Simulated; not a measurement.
# CH5NSSi: rigid scan of one bond length, by script

How does the energy of CH5NSSi change as one bond is stretched? Wanted for CH5NSSi: a rigid scan of one bond length. SMILES: [SiH3]N=CS.

Program: the Python package of the program. Level of theory: B3LYP/def2-SVP. These are calculated values, not measurements.

## Step 1: The structure

Bond lengths: Si1–N2 1.683 Å, N2–C3 1.269 Å, C3–S4 1.805 Å, Si1–H5 1.539 Å, Si1–H6 1.517 Å, Si1–H7 1.475 Å, C3–H8 1.084 Å, S4–H9 1.393 Å. Angles: Si1–N2–C3 124.8°, N2–Si1–H5 108.5°, N2–Si1–H6 109.7°, N2–Si1–H7 112.7°, H5–Si1–H6 106.3°, H5–Si1–H7 109.8°, H6–Si1–H7 109.6°, N2–C3–S4 129.2°, N2–C3–H8 118.6°, S4–C3–H8 111.7°, C3–S4–H9 95.8°.

ch5nssi.xyz, read by the script:

```xyz
9

Si   -0.18340    0.97670   -0.79140
N    -0.30020   -0.70190   -0.76430
C     0.10130   -1.44120    0.18620
S     0.91580   -0.97420    1.72830
H    -0.92630    1.49930   -2.03440
H    -0.90290    1.55910    0.41070
H     1.21330    1.44960   -0.80980
H     0.09290   -2.51660    0.04720
H     0.07810    0.10300    2.01040
```

## Step 2: The code

ch5nssi.py reads:

```python
# -*- coding: utf-8 -*-
"""Stretching a bond of CH5NSSi, the rest held rigid."""

import dft as az
import matplotlib.pyplot as plt
import numpy as np

BASIS = "def2-SVP"
FUNCTIONAL = "b3lyp"

mol = az.Crystal.molecule_from_extxyz("ch5nssi.xyz")

symbols = [site.symbol for site in mol.cartesian_sites]
start = np.array([site.position_ang for site in mol.cartesian_sites])
axis = (start[6] - start[0]) / np.linalg.norm(start[6] - start[0])
moving = [6]
lengths, energies = [1.25, 1.36, 1.47, 1.62, 1.84, 2.21, 2.65, 3.24], []
for length in lengths:
    xyz = start.copy()
    xyz[moving] += (length - np.linalg.norm(start[6] - start[0])) * axis
    point = az.Crystal.molecule()
    for symbol, place in zip(symbols, xyz):
        point = point.atom(symbol, place.tolist())
    calculation = (
        point.calculation()
        .basis(gaussian=BASIS)  # atom-centred Gaussian functions
        .functional(FUNCTIONAL)
        .spin("collinear")  # two spin channels
    )
    summary = calculation.run(threads=1, pin="off").report
    energies.append(summary["free_energy_ev"])
    print(f"r = {length:6.3f} A  E = {energies[-1]:.5f} eV  <S^2> = {abs(summary['mean_field']['state']['spin_squared']):.3f}")

print("energy above the lowest point (eV):", [round(e - min(energies), 3) for e in energies])
plt.figure(figsize=(4.5, 3))
plt.plot(lengths, np.array(energies) - min(energies), "o-")
plt.xlabel("bond length (A)")
plt.ylabel("E - E(min) (eV)")
plt.tight_layout()
plt.savefig("scan.png", dpi=100)
```

## Step 3: The run

On the command line:

```console
$ python ch5nssi.py
```

Standard output:

```text
r =  1.250 A  E = -21313.28739 eV  <S^2> = 0.000
r =  1.360 A  E = -21313.85102 eV  <S^2> = 0.000
r =  1.470 A  E = -21314.03465 eV  <S^2> = 0.000
r =  1.620 A  E = -21313.91839 eV  <S^2> = 0.000
r =  1.840 A  E = -21313.37321 eV  <S^2> = 0.000
r =  2.210 A  E = -21312.19867 eV  <S^2> = 0.000
r =  2.650 A  E = -21310.98820 eV  <S^2> = 0.192
r =  3.240 A  E = -21310.30596 eV  <S^2> = 0.790
energy above the lowest point (eV): [0.747, 0.184, 0.0, 0.116, 0.661, 1.836, 3.046, 3.729]
```

Wall time 54 s (1 thread of Arm Neoverse V1, shared host); peak memory 0.34 GiB.

Lines on the test bed's own set-up are left out of the output.

A comment line of the script is reworded here; the code is as run.

## Step 4: The engine's runs

One row for each of the 8 runs:

```tsv
run	distance (Å)	energy from run 3 (eV)	<S²>	SCF cycles	CPU time (s)
1	1.25	0.7473	0.00	18	4.9
2	1.36	0.1836	0.00	18	4.6
3	1.47	0.0000	0.00	18	4.6
4	1.62	0.1163	0.00	18	4.6
5	1.84	0.6614	0.00	18	4.9
6	2.21	1.8360	0.00	22	5.3
7	2.65	3.0465	0.19	33	11
8	3.24	3.7287	0.79	60	12
```

## Step 5: Results

| quantity | value |
| --- | --- |
| runs compared | 8 |
| range of energy | 3.729 eV |
| lowest point, distance (Å) | 1.47 |

In words: The lowest point, at 1.47, lies inside the range. The ends stand 0.747 and 3.73 eV above it. The distance scanned is the script's pair 0, 6. <S²> moves from 0.00 to 0.79: along the scan the mean field breaks spin symmetry. The rest of the molecule is held rigid at a force-field or estimated start geometry, and the basis set is modest; single-reference methods fail as a bond breaks. b3lyp holds the VWN-RPA fit, as in Gaussian; the form of ORCA and Turbomole is b3lyp5.
